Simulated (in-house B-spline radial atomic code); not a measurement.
**No⁸⁵⁺: excited configurations**

Aim: the energies of several excited configurations of No⁸⁵⁺ above a reference configuration, each from its own self-consistent run.

Method: Dirac-Hartree-Fock, average of configuration, Fermi nucleus, basis-set limit. Code: in-house B-spline radial atomic code version 1.

## (1) What is computed

```
element       : nobelium (Z = 102)
charge        : +85
electrons     : 17
configuration : [Ne] 3s2 3p5
Hamiltonian   : Dirac-Coulomb
nucleus       : Fermi, rms radius 5.899 fm
```

Outer shells as boxes (Hund's rule):

[Ne] 3s2 3p5
```
[Ne] core
3s [↑↓]
3p [↑↓][↑↓][↑ ]
```

The boxes draw the filling by Hund's rule, which heavy ions in jj coupling don't follow; these runs average over all states of the configuration.

Input settings:

```ini
Z = 102
electrons = 17.0
configuration = [Ne] 3s2 3p5
hamiltonian = dirac
method = hf
spin_polarised = False
nucleus = fermi
rms_radius = 5.8989240695087215
mass_number = 259
atomic_mass = 259.100998364
speed_of_light = 137.035999084
```

From the earlier run of the reference: total energy -26922.560538 hartree. Levels, eight at most:

```csv
orbital,occupation,energy (eV),<r> (bohr)
1s1/2,2,-158671.2,0.01162
2s1/2,2,-37453.3,0.04742
2p1/2,2,-36564.4,0.03778
2p3/2,4,-29960.1,0.04912
3s1/2,2,-14756.8,0.1187
3p1/2,1.66667,-14410.7,0.1101
3p3/2,3.33333,-12629.9,0.1274
```

## (2) [Ne] 3s2 3p4 5p1

Changes to the settings of step 1:

```diff
@@ -2,3 +2,3 @@
 electrons = 17.0
-configuration = [Ne] 3s2 3p5
+configuration = [Ne] 3s2 3p4 5p1
 hamiltonian = dirac
```

From the run's result record (rounded, not every field):

```text
{
  "status": "converged",
  "iterations": 7,
  "energy [hartree]": {"total": -26600.3589852, "kinetic": 37135.8730885, "nuclear": -65552.8351389, "coulomb": 2068.87193062, "exact_exchange": -252.268865439},
  "breit [hartree]": {"gaunt": 48.87655, "retardation": -4.366054, "frequency_dependence": -1.480422},
  "qed [hartree]": {"self_energy": 53.05787, "uehling": -15.87114, "wichmann_kroll": 0.9376035},
  "recoil [hartree]": 0.03704934,
  "total_with_corrections [hartree]": -26519.1675244,
  "orbitals [hartree, bohr; first row names the columns]": [
    ["name", "occ", "eps", "<r>"],
    ["1s1/2", 2.0, -5838.5195, 0.011615],
    ["2s1/2", 2.0, -1382.3342, 0.047393],
    ["2p1/2", 2.0, -1349.9025, 0.037753],
    ["2p3/2", 4.0, -1106.831, 0.049075],
    ["3s1/2", 2.0, -545.80589, 0.11847],
    ["3p1/2", 1.3333, -533.75656, 0.10981],
    ["3p3/2", 2.6667, -467.97029, 0.127],
    ["5p1/2", 0.33333, -172.10495, 0.36214],
    ["5p3/2", 0.66667, -159.51491, 0.39189]
  ],
  "sum_r [bohr^k]": {"-1": 643.0243, "1": 1.49382, "2": 0.2875235},
  "energy_minus_base [hartree]": 322.201552,
  "energy_minus_base_with_corrections [hartree]": 321.408121
}
```

It took 0.31 s on 1 thread, shared host.

energy_minus_base is the energy less that of the reference run.

## (3) [Ne] 3s1 3p5 6d1

Changes to the settings of step 2:

```diff
@@ -2,3 +2,3 @@
 electrons = 17.0
-configuration = [Ne] 3s2 3p4 5p1
+configuration = [Ne] 3s1 3p5 6d1
 hamiltonian = dirac
```

Result record:

```text
{
  "status": "converged",
  "iterations": 7,
  "energy [hartree]": {"total": -26487.2283443, "kinetic": 36861.3307286, "nuclear": -65149.27437, "coulomb": 2049.01899022, "exact_exchange": -248.303693115},
  "breit [hartree]": {"gaunt": 48.86881, "retardation": -4.388261, "frequency_dependence": -1.535528},
  "qed [hartree]": {"self_energy": 52.24876, "uehling": -15.59705, "wichmann_kroll": 0.9229899},
  "recoil [hartree]": 0.03626729,
  "total_with_corrections [hartree]": -26406.6723583,
  "orbitals [hartree, bohr; first row names the columns]": [
    ["name", "occ", "eps", "<r>"],
    ["1s1/2", 2.0, -5839.8641, 0.011615],
    ["2s1/2", 2.0, -1383.124, 0.047426],
    ["2p1/2", 2.0, -1351.1623, 0.037748],
    ["2p3/2", 4.0, -1107.9946, 0.04907],
    ["3s1/2", 1.0, -547.56365, 0.11839],
    ["3p1/2", 1.6667, -534.30355, 0.10978],
    ["3p3/2", 3.3333, -468.3702, 0.12703],
    ["6d3/2", 0.4, -107.8547, 0.56174],
    ["6d5/2", 0.6, -106.31419, 0.57059]
  ],
  "sum_r [bohr^k]": {"-1": 639.061, "1": 1.681713, "2": 0.4871457},
  "energy_minus_base [hartree]": 435.332193,
  "energy_minus_base_with_corrections [hartree]": 433.903287
}
```

It took 0.43 s on 1 thread, shared host.

## (4) Configuration [He] 2s2 2p5 3s2 3p5 6s1

Changes to the settings of step 3:

```diff
@@ -2,3 +2,3 @@
 electrons = 17.0
-configuration = [Ne] 3s1 3p5 6d1
+configuration = [He] 2s2 2p5 3s2 3p5 6s1
 hamiltonian = dirac
```

Result record:

```text
{
  "status": "converged",
  "iterations": 15,
  "energy [hartree]": {"total": -25860.0465789, "kinetic": 36210.5858581, "nuclear": -63762.8932147, "coulomb": 1925.20685222, "exact_exchange": -232.946074525},
  "breit [hartree]": {"gaunt": 45.68155, "retardation": -4.037671, "frequency_dependence": -1.310318},
  "qed [hartree]": {"self_energy": 52.64204, "uehling": -15.86528, "wichmann_kroll": 0.9360876},
  "recoil [hartree]": 0.03719916,
  "total_with_corrections [hartree]": -25781.9629743,
  "orbitals [hartree, bohr; first row names the columns]": [
    ["name", "occ", "eps", "<r>"],
    ["1s1/2", 2.0, -5854.8858, 0.01161],
    ["2s1/2", 2.0, -1391.0417, 0.047268],
    ["2p1/2", 1.6667, -1290.1921, 0.035089],
    ["2p3/2", 3.3333, -1047.5166, 0.04608],
    ["3s1/2", 2.0, -549.65155, 0.11798],
    ["3p1/2", 1.6667, -608.93943, 0.11178],
    ["3p3/2", 3.3333, -540.43243, 0.12919],
    ["6s1/2", 1.0, -118.24511, 0.54427]
  ],
  "sum_r [bohr^k]": {"-1": 625.4763, "1": 1.726994, "2": 0.4677745},
  "energy_minus_base [hartree]": 1062.51396,
  "energy_minus_base_with_corrections [hartree]": 1058.61267
}
```

Run time: 0.58 s. Hardware: 1 thread, shared host.

## (5) [Ne] 3s1 3p5 6p1

Changes to the settings of step 4:

```diff
@@ -2,3 +2,3 @@
 electrons = 17.0
-configuration = [He] 2s2 2p5 3s2 3p5 6s1
+configuration = [Ne] 3s1 3p5 6p1
 hamiltonian = dirac
```

Result record:

```text
{
  "status": "converged",
  "iterations": 7,
  "energy [hartree]": {"total": -26492.1852036, "kinetic": 36875.6492646, "nuclear": -65168.5762631, "coulomb": 2049.10513348, "exact_exchange": -248.363338632},
  "breit [hartree]": {"gaunt": 48.92613, "retardation": -4.395053, "frequency_dependence": -1.540672},
  "qed [hartree]": {"self_energy": 52.26469, "uehling": -15.59968, "wichmann_kroll": 0.9231884},
  "recoil [hartree]": 0.03627026,
  "total_with_corrections [hartree]": -26411.5703249,
  "orbitals [hartree, bohr; first row names the columns]": [
    ["name", "occ", "eps", "<r>"],
    ["1s1/2", 2.0, -5839.7471, 0.011615],
    ["2s1/2", 2.0, -1383.1334, 0.047427],
    ["2p1/2", 2.0, -1351.1582, 0.037749],
    ["2p3/2", 4.0, -1108.0105, 0.04907],
    ["3s1/2", 1.0, -547.58321, 0.11839],
    ["3p1/2", 1.6667, -534.3295, 0.10978],
    ["3p3/2", 3.3333, -468.39127, 0.12702],
    ["6p1/2", 0.33333, -116.62519, 0.54028],
    ["6p3/2", 0.66667, -109.51816, 0.57627]
  ],
  "sum_r [bohr^k]": {"-1": 639.2503, "1": 1.678902, "2": 0.4817168},
  "energy_minus_base [hartree]": 430.375334,
  "energy_minus_base_with_corrections [hartree]": 429.005321
}
```

Run time: 0.33 s. Hardware: 1 thread, shared host.

## (6) [Ne] 3s2 3p4 3d1

Changes to the settings of step 5:

```diff
@@ -2,3 +2,3 @@
 electrons = 17.0
-configuration = [Ne] 3s1 3p5 6p1
+configuration = [Ne] 3s2 3p4 3d1
 hamiltonian = dirac
```

Result record:

```text
{
  "status": "converged",
  "iterations": 7,
  "energy [hartree]": {"total": -26878.9047246, "kinetic": 37404.302589, "nuclear": -66187.9911079, "coulomb": 2160.35192918, "exact_exchange": -255.568134776},
  "breit [hartree]": {"gaunt": 49.15152, "retardation": -4.43044, "frequency_dependence": -1.47449},
  "qed [hartree]": {"self_energy": 53.01892, "uehling": -15.86019, "wichmann_kroll": 0.9368887},
  "recoil [hartree]": 0.03703386,
  "total_with_corrections [hartree]": -26797.5254787,
  "orbitals [hartree, bohr; first row names the columns]": [
    ["name", "occ", "eps", "<r>"],
    ["1s1/2", 2.0, -5832.0836, 0.011614],
    ["2s1/2", 2.0, -1376.0154, 0.047415],
    ["2p1/2", 2.0, -1343.4892, 0.037771],
    ["2p3/2", 4.0, -1100.5829, 0.049114],
    ["3s1/2", 2.0, -541.57152, 0.1188],
    ["3p1/2", 1.3333, -529.34647, 0.11016],
    ["3p3/2", 2.6667, -464.01385, 0.12746],
    ["3d3/2", 0.4, -450.09775, 0.10796],
    ["3d5/2", 0.6, -437.10892, 0.1129]
  ],
  "sum_r [bohr^k]": {"-1": 649.2511, "1": 1.225352, "2": 0.1374117},
  "energy_minus_base [hartree]": 43.6558131,
  "energy_minus_base_with_corrections [hartree]": 43.0501671
}
```

It took 0.38 s on 1 thread, shared host.

## (7) Energies above the reference

| net move | configuration | energy above the reference (eV) | with Breit, QED, recoil (eV) | largest <r> (bohr) |
| --- | --- | --- | --- | --- |
| 3p → 3d | [Ne] 3s2 3p4 3d1 | 1187.94 | 1171.45 | 0.127 |
| 3p → 5p | [Ne] 3s2 3p4 5p1 | 8767.55 | 8745.96 | 0.392 |
| 3s → 6p | [Ne] 3s1 3p5 6p1 | 11711.1 | 11673.8 | 0.576 |
| 3s → 6d | [Ne] 3s1 3p5 6d1 | 11846.0 | 11807.1 | 0.571 |
| 2p → 6s | [He] 2s2 2p5 3s2 3p5 6s1 | 28912.5 | 28806.3 | 0.544 |

Quantum defects of the promoted electron, δ = n − ζ/√(−2ε) with ζ = 86 and ε its orbital energy in hartree:

| promotion | δ |
| --- | --- |
| 3p → 5p | 0.247 |
| 3s → 6p | 0.251 |
| 3s → 6d | 0.119 |
| 2p → 6s | 0.408 |

**Reading.** The energies run from 1187.94 eV (3p → 3d) to 28912.5 eV (2p → 6s). 1 of them lies more than 2 % above the ionisation threshold that Koopmans' theorem gives (12629.9 eV), where such states can decay by emitting an electron. Of those tabulated, the defect is largest for 6s (0.41) and least for 6d (0.12); at this charge much of the defect is relativistic. Two partly filled shells share a symmetry and can mix in the average, which may lower the energy, for: 3p → 5p; 3s → 6p; 2p → 6s. These are averages over configurations, without correlation, not spectroscopic levels.
